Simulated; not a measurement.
# BaHg3 (AuCu3 type): a single-point run

Aim: a sound single-point run of BaHg3 (AuCu3 type). The structure is shown as the input types it.

Program: an electronic-structure code. Level of theory: DFT PBE, scalar-relativistic, plane waves, PAW. These are calculated values, not measurements.

1 further run of the same task is left out (it didn't finish). Runs told in other sessions of the task aren't counted.

### Step 1. Starting point

Symmetry: Pm-3m, No. 221, cubic system. The conventional cell has a = 5.063 Å, b = 5.063 Å, c = 5.063 Å, α = 90.00°, β = 90.00°, γ = 90.00°. Around Ba (site symmetry m-3m) lie 12 Hg at 3.58 Å. Hg (site symmetry 4/mmm) is surrounded by 4 Ba at 3.58 Å and 8 Hg at 3.58 Å.

Coordinates:

```
CELL_PARAMETERS angstrom
5.06288 0.00000 0.00000
0.00000 5.06288 0.00000
0.00000 0.00000 5.06288
ATOMIC_POSITIONS crystal
Ba 0.00000 0.00000 0.00000
Hg 0.00000 0.50000 0.50000
Hg 0.50000 0.50000 0.00000
Hg 0.50000 0.00000 0.50000
```

### Step 2. Input and run

input.yaml

```yaml
crystal:
  lattice:
    - [5.0628780822, 0.0, 0.0]
    - [0.0, 5.0628780822, 0.0]
    - [0.0, 0.0, 5.0628780822]
  atoms:
    - { symbol: Ba, position: [0.0, 0.0, 0.0] }
    - { symbol: Hg, position: [0.0, 0.5, 0.5] }
    - { symbol: Hg, position: [0.5, 0.5, 0.0] }
    - { symbol: Hg, position: [0.5, 0.0, 0.5] }
basis:
  ecutwfc: 420
  ecutrho_ratio: 4
kpoints:
  mp_grid: { grid: [8, 8, 8] }
hamiltonian:
  xc: pbe
scf:
  occupations: { method: gaussian, width: 0.05 }
  convergence: { dr2_threshold: 1.0e-20 }
  max_iter: 100
output:
  forces: true
  stress: true
```

Run with:

```
$ dft run input.yaml --threads 2 --pin off --max-ram 2662MiB --backend cpu --events-out ev --progress --plain --runs-dir out
```

**Question.** How will this run end, and is anything wrong with its input?

This run ends as converged. Convergence says nothing about whether the input makes sense.

In the input, scf.convergence.dr2_threshold is 1.0e-20. The risk: threshold needlessly tight. Once met, so tight a threshold does no harm; it costs cycles.

To check: delete scf.convergence.dr2_threshold (the default then holds).

Timing: of two timed runs behind this (inputs of 4 atoms), the shorter took 4.8 s of wall time and the longer 6.7 s, on 2 threads of Arm Neoverse V2. Of these: PBE single point, 4.8 s. The hosts were shared, and the program was a development build.
